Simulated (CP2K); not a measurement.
# A workflow on CH2BFOS (SMILES OC1(F)BS1)

We compute a structure relaxation (singlet CH2BFOS, GFN2-xTB), then energy and forces (doublet CH2BFOS+, GFN2-xTB), then a structure relaxation (doublet CH2BFOS+, GFN2-xTB), then energy and forces (singlet CH2BFOS, GFN2-xTB) of CH2BFOS and its partners. 

The calculation is run with CP2K 2026.2.

### 1 The molecule

The species is CH2BFOS (7 atoms), typed as a singlet with charge 0. SMILES: `OC1(F)BS1`. The shape comes from GFN2-xTB, which is rough for such elements, and wasn't checked as a minimum. The run starts from this shape.

Bond lengths: O1–C2 1.341 Å, C2–F3 1.375 Å, C2–B4 1.538 Å, C2–S5 1.899 Å, B4–S5 1.725 Å, O1–H6 0.970 Å, B4–H7 1.151 Å. Some angles: O1–C2–F3 110.7°, O1–C2–B4 126.0°, O1–C2–S5 116.7°, F3–C2–B4 121.1°, F3–C2–S5 110.2°, B4–C2–S5 59.1°, C2–B4–S5 70.9°, C2–S5–B4 50.0°, C2–O1–H6 111.7°, C2–B4–H7 147.6°.

### 2 A structure relaxation at GFN2-xTB (run 1)

Contents of run.inp:

```
&global
    project run
    run_type GEO_OPT
    print_level LOW
&end global

&force_eval
    method QUICKSTEP
    &dft
        &qs
            method XTB
            eps_default 1.0E-10
            &xtb
                gfn_type TBLITE
                &tblite
                    method GFN2
                &end tblite
                check_atomic_charges F
            &end xtb
        &end qs
        &poisson
            periodic NONE
            poisson_solver ANALYTIC
        &end poisson
        &scf
            scf_guess ATOMIC
            eps_scf 1.0E-06
            max_scf 150
            added_mos 8
            &diagonalization
                algorithm STANDARD
            &end diagonalization
            &mixing
                method DIRECT_P_MIXING
                alpha 0.4
            &end mixing
            &smear ON
                method FERMI_DIRAC
                electronic_temperature [K] 300
            &end smear
        &end scf
        &print
            &moments
                periodic F
                reference COM
                max_moment 1
            &end moments
            &mulliken OFF
            &end mulliken
            &hirshfeld OFF
            &end hirshfeld
        &end print
    &end dft
    &subsys
        &cell
            abc 10.1 10.5 12.3
            periodic NONE
        &end cell
        &coord
            O     -0.615840     0.087170     1.318350
            C      0.029730    -0.251270     0.192180
            F      0.767670    -1.396600     0.380920
            B     -0.284490     0.267660    -1.221540
            S      1.102560     1.092880    -0.612390
            H     -0.045290     0.000780     2.097470
            H     -0.954330     0.199380    -2.154990
        &end coord
        &topology
            &center_coordinates
            &end center_coordinates
        &end topology
    &end subsys
&end force_eval

&motion
    &geo_opt
        optimizer BFGS
        max_iter 100
        max_force 4.5E-04
        rms_force 3.0E-04
    &end geo_opt
    &print
        &trajectory
            &each
                geo_opt 1
            &end each
        &end trajectory
        &forces ON
            &each
                geo_opt 1
            &end each
        &end forces
        &restart OFF
        &end restart
        &restart_history OFF
        &end restart_history
    &end print
&end motion
```

The run is started by

```bash
$ OMP_NUM_THREADS=1 cp2k.psmp -i run.inp > run.out 2>&1
```

What it wrote:

```text
CP2K| version string:                                       CP2K version 2026.2
 CP2K| Input file name                                                   run.inp

[... 119 lines left out ...]
 TB_DIPOLE| Moment [Debye]         -0.83121147       0.67335063      -0.02294314
[... 54 lines left out ...]
 TB_DIPOLE| Moment [a.u.]          -0.32708524       0.26460455      -0.00851978
[... 45 lines left out ...]
 write_final_structure: Done!
[... 36 lines left out ...]
 TB_DIPOLE| Derivative [a.u.]       0.00000000       0.00000000       0.00000000
[... 29 lines left out ...]
 -------------------------------------------------------------------------------
```

Run time: 1.3 s. Hardware: 1 thread of Intel Xeon Platinum 8375C at 2.90GHz (Ice Lake), shared host; peak memory 0.18 GiB.

### 3 The doublet cation: energy and gradient at GFN2-xTB (run 2)

Contents of job.inp:

```
&FORCE_EVAL
   METHOD QUICKSTEP
   &DFT
      CHARGE 1
      MULTIPLICITY 2
      UKS T
      &QS
         METHOD XTB
         EPS_DEFAULT 1.0E-10
         &XTB
            GFN_TYPE TBLITE
            &TBLITE
               METHOD GFN2
            &END TBLITE
            CHECK_ATOMIC_CHARGES F
         &END XTB
      &END QS
      # cluster boundary conditions
      &POISSON
         PERIODIC NONE
         POISSON_SOLVER ANALYTIC
      &END POISSON
      # self-consistent field
      &SCF
         SCF_GUESS ATOMIC
         EPS_SCF 1.0E-06
         MAX_SCF 150
         ADDED_MOS 4
         &DIAGONALIZATION
            ALGORITHM STANDARD
         &END DIAGONALIZATION
         &MIXING
            METHOD DIRECT_P_MIXING
            ALPHA 0.4
         &END MIXING
      &END SCF
      # extra output
      &PRINT
         &MOMENTS
            PERIODIC F
            REFERENCE COM
            MAX_MOMENT 1
         &END MOMENTS
         &MO ON
            ENERGIES T
            OCCUPATION_NUMBERS T
            NDIGITS 6
            &EACH
               QS_SCF 0
            &END EACH
            ADD_LAST NUMERIC
         &END MO
         &HIRSHFELD OFF
         &END HIRSHFELD
      &END PRINT
   &END DFT
   &SUBSYS
      # box in angstrom
      &CELL
         ABC 10.1 10.5 12.3
         PERIODIC NONE
      &END CELL
      &COORD
         O      4.359786     5.489181     7.497263
         C      5.005384     5.150825     6.371190
         F      5.743568     4.005478     6.559264
         B      4.691617     5.669093     4.957217
         S      6.078439     6.494669     5.566316
         H      4.930724     5.402497     8.276088
         H      4.021687     5.601276     4.023983
      &END COORD
      &TOPOLOGY
         &CENTER_COORDINATES
         &END CENTER_COORDINATES
      &END TOPOLOGY
   &END SUBSYS
   # extra output
   &PRINT
      &FORCES ON
      &END FORCES
   &END PRINT
&END FORCE_EVAL

&GLOBAL
   PROJECT job
   RUN_TYPE ENERGY_FORCE
   PRINT_LEVEL MEDIUM
&END GLOBAL
```

The run is started by

```bash
$ OMP_NUM_THREADS=1 cp2k.psmp -i job.inp > job.out 2>&1
```

What it wrote:

```text
CP2K| version string:                                       CP2K version 2026.2
 CP2K| Input file name                                                   job.inp

[... 238 lines left out ...]
  Step     Update method      Time    Convergence         Total energy    Change
[... 30 lines left out ...]
  Self-consistent dispersion energy:                           -0.00311401063872
[... 6 lines left out ...]
  Total energy (extrapolated to T->0):                        -15.88929227978331
[... 17 lines left out ...]
 TB_DIPOLE| Derivative [a.u.]       0.00000000       0.00000000       0.00000000
[... 65 lines left out ...]
 -------------------------------------------------------------------------------
```

Wall time 1.2 s (1 thread of Intel Xeon Platinum 8375C at 2.90GHz (Ice Lake), shared host); peak memory 0.19 GiB.

### 4 The doublet cation: a geometry optimisation at GFN2-xTB (run 3)

Contents of gas.inp:

```
&GLOBAL
  PROJECT gas
  RUN_TYPE GEO_OPT
  PRINT_LEVEL LOW
&END GLOBAL

&FORCE_EVAL
  METHOD QUICKSTEP
  &DFT
    CHARGE 1
    MULTIPLICITY 2
    SPIN_POLARIZED T
    &QS
      METHOD XTB
      EPS_DEFAULT 1.0E-10
      &XTB
        GFN_TYPE TBLITE
        &TBLITE
          METHOD GFN2
        &END TBLITE
        CHECK_ATOMIC_CHARGES F
      &END XTB
    &END QS
    &POISSON
      PERIODIC NONE
      POISSON_SOLVER ANALYTIC
    &END POISSON
    ! self-consistent field
    &SCF
      SCF_GUESS ATOMIC
      EPS_SCF 1.0E-06
      MAX_SCF 150
      ADDED_MOS 4
      &DIAGONALIZATION
        ALGORITHM STANDARD
      &END DIAGONALIZATION
      &MIXING
        METHOD DIRECT_P_MIXING
        ALPHA 0.4
      &END MIXING
    &END SCF
    &PRINT
      &MOMENTS
        PERIODIC F
        REFERENCE COM
        MAX_MOMENT 1
      &END MOMENTS
      &MULLIKEN OFF
      &END MULLIKEN
      &HIRSHFELD OFF
      &END HIRSHFELD
    &END PRINT
  &END DFT
  &SUBSYS
    &CELL
      ABC 10.1 10.5 12.3
      PERIODIC NONE
    &END CELL
    &COORD
      O      4.359786     5.489181     7.497263
      C      5.005384     5.150825     6.371190
      F      5.743568     4.005478     6.559264
      B      4.691617     5.669093     4.957217
      S      6.078439     6.494669     5.566316
      H      4.930724     5.402497     8.276088
      H      4.021687     5.601276     4.023983
    &END COORD
    &TOPOLOGY
      &CENTER_COORDINATES
      &END CENTER_COORDINATES
    &END TOPOLOGY
  &END SUBSYS
&END FORCE_EVAL

! ionic moves
&MOTION
  &GEO_OPT
    OPTIMIZER BFGS
    MAX_ITER 100
    MAX_FORCE 4.5E-04
    RMS_FORCE 3.0E-04
  &END GEO_OPT
  ! extra output
  &PRINT
    &TRAJECTORY
      &EACH
        GEO_OPT 1
      &END EACH
    &END TRAJECTORY
    &FORCES ON
      &EACH
        GEO_OPT 1
      &END EACH
    &END FORCES
    &RESTART OFF
    &END RESTART
    &RESTART_HISTORY OFF
    &END RESTART_HISTORY
  &END PRINT
&END MOTION
```

The run is started by

```bash
$ OMP_NUM_THREADS=1 cp2k.psmp -i gas.inp -o gas.out
```

What it wrote:

```text
CP2K| version string:                                       CP2K version 2026.2
 CP2K| Input file name                                                   gas.inp

[... 188 lines left out ...]
  *** SCF run converged in    15 steps ***
[... 654 lines left out ...]
 TB_DIPOLE| Moment [Debye]         -1.30879774       0.46404133       0.94803800
[... 668 lines left out ...]
 OPT| Convergence limit for RMS step size                           0.0015000000
[... 682 lines left out ...]
  Electronic entropic energy:                                  -0.00000000274501
[... 628 lines left out ...]
 TB_DIPOLE| Derivative [a.u.]       0.00000000       0.00000000       0.00000000
[... 29 lines left out ...]
 -------------------------------------------------------------------------------
```

Run time: 3.9 s. Hardware: 1 thread of Intel Xeon Platinum 8375C at 2.90GHz (Ice Lake), shared host; peak memory 0.19 GiB.

Steps, from the record of the run:

| step | energy from the first frame kept (eV) | largest force (eV/Å) |
| --- | --- | --- |
| 1 | 0.0000 | 2.3518 |
| 3 | -0.2596 | 1.0356 |
| 5 | -0.5563 | 2.0287 |
| 7 | -0.6848 | 1.0365 |
| 9 | -0.7814 | 0.9682 |
| 11 | -0.8169 | 0.4152 |
| 13 | -0.8259 | 0.3709 |
| 15 | -0.8398 | 0.2572 |
| 17 | -0.8472 | 0.1664 |
| 19 | -0.8494 | 0.0716 |
| 21 | -0.8513 | 0.1201 |
| 23 | -0.8559 | 0.1504 |
| 25 | -0.8627 | 0.1523 |
| 27 | -0.8642 | 0.1401 |
| 29 | -0.8661 | 0.0525 |
| 31 | -0.8666 | 0.0526 |
| 33 | -0.8667 | 0.0233 |
| 35 | -0.8668 | 0.0189 |
| 37 | -0.8669 | 0.0152 |
| 39 | -0.8669 | 0.0062 |

After the run. Bond lengths: O1–C2 1.257 Å, C2–F3 1.304 Å, C2–B4 1.562 Å, B4–S5 1.708 Å, O1–H6 0.984 Å, B4–H7 1.171 Å. Angles: O1–C2–F3 116.0°, O1–C2–B4 125.2°, F3–C2–B4 118.8°, C2–B4–S5 121.3°, C2–O1–H6 118.8°, C2–B4–H7 118.0°, S5–B4–H7 120.7°.

### 5 Energy and forces at GFN2-xTB (run 4)

Contents of gas.inp:

```
&GLOBAL
    PROJECT gas
    RUN_TYPE ENERGY_FORCE
    PRINT_LEVEL MEDIUM
&END GLOBAL

&FORCE_EVAL
    METHOD QS
    &DFT
        CHARGE 0
        MULTIPLICITY 1
        &QS
            METHOD XTB
            EPS_DEFAULT 1.0E-10
            &XTB
                GFN_TYPE TBLITE
                &TBLITE
                    METHOD GFN2
                &END TBLITE
                CHECK_ATOMIC_CHARGES F
            &END XTB
        &END QS
        ! isolated system
        &POISSON
            PERIODIC NONE
            POISSON_SOLVER ANALYTIC
        &END POISSON
        ! self-consistent field
        &SCF
            SCF_GUESS ATOMIC
            EPS_SCF 1.0E-06
            MAX_SCF 150
            ADDED_MOS 8
            &DIAGONALIZATION
                ALGORITHM STANDARD
            &END DIAGONALIZATION
            &MIXING
                METHOD DIRECT_P_MIXING
                ALPHA 0.4
            &END MIXING
            &SMEAR ON
                METHOD FERMI_DIRAC
                ELECTRONIC_TEMPERATURE [K] 300
            &END SMEAR
        &END SCF
        ! extra output
        &PRINT
            &MOMENTS
                PERIODIC F
                REFERENCE COM
                MAX_MOMENT 1
            &END MOMENTS
            &MO ON
                ENERGIES T
                OCCUPATION_NUMBERS T
                NDIGITS 6
                &EACH
                    QS_SCF 0
                &END EACH
                ADD_LAST NUMERIC
            &END MO
            &HIRSHFELD OFF
            &END HIRSHFELD
        &END PRINT
    &END DFT
    &SUBSYS
        &CELL
            ABC [angstrom] 8.9 11.6 12.3
            PERIODIC NONE
        &END CELL
        &COORD
            O      4.878995     5.614107     7.604799
            C      4.917858     5.048106     6.483079
            F      4.832698     3.747095     6.496205
            B      5.037604     5.780512     5.109151
            S      5.649371     7.371434     5.001167
            H      4.783711     5.059888     8.412410
            H      4.730611     5.191764     4.144240
        &END COORD
        &TOPOLOGY
            &CENTER_COORDINATES
            &END CENTER_COORDINATES
        &END TOPOLOGY
    &END SUBSYS
    &PRINT
        &FORCES ON
        &END FORCES
    &END PRINT
&END FORCE_EVAL
```

The run is started by

```bash
$ OMP_NUM_THREADS=1 cp2k.psmp gas.inp > gas.out
```

What it wrote:

```text
CP2K| version string:                                       CP2K version 2026.2
 CP2K| Input file name                                                   gas.inp

[... 230 lines left out ...]
  Step     Update method      Time    Convergence         Total energy    Change
[... 38 lines left out ...]
  Self-consistent dispersion energy:                           -0.00354529364198
[... 6 lines left out ...]
  Total energy (extrapolated to T->0):                        -16.39034555293643
[... 17 lines left out ...]
 TB_DIPOLE| Derivative [a.u.]       0.00000000       0.00000000       0.00000000
[... 54 lines left out ...]
 -------------------------------------------------------------------------------
```

It took 1.2 s on 1 thread of Intel Xeon Platinum 8375C at 2.90GHz (Ice Lake), shared host; peak memory 0.19 GiB.

### 6 What came out

| quantity | value |
| --- | --- |
| run 1, GFN2-xTB: total energy at the end | -16.42670 Eh |
| run 1, GFN2-xTB: dipole moment (from atomic charges alone) | 1.07 D |
| doublet cation, run 2: total energy | -15.88969 Eh |
| doublet cation, run 2: HOMO energy (highest over α and β) | -17.88 eV |
| doublet cation, run 2: LUMO energy (lowest over α and β) | -17.79 eV |
| doublet cation, run 2: largest force on an atom | 3.387 eV/Å |
| doublet cation, run 3: total energy at the end | -15.92936 Eh |
| run 4, GFN2-xTB: total energy | -16.39095 Eh |
| run 4, GFN2-xTB: dipole moment (from atomic charges alone) | 4.28 D |
| run 4, GFN2-xTB: HOMO energy | -9.42 eV |
| run 4, GFN2-xTB: LUMO energy | -9.30 eV |
| run 4, GFN2-xTB: HOMO–LUMO gap | 0.12 eV |
| run 4, GFN2-xTB: largest force on an atom | 2.491 eV/Å |
| adiabatic ionisation energy (to the doublet cation, no zero-point term) | 13.533 eV |

No empirical shift is applied, and without it xTB methods put this difference several eV too high. The largest force (run 4, GFN2-xTB) is 2.49 eV/Å: the shape isn't a stationary point for this species at this level. The adiabatic ionisation energy (to the doublet cation, no zero-point term) is 13.53 eV (312 kcal/mol). The second species lost a bond as it relaxed, so this leads to another structure. The optimisation (run 1, GFN2-xTB) took 1 steps and changed the energy by -0.000 eV. Mulliken charges (doublet cation, run 2) run from -0.26 on O1 to +0.40 on H6.
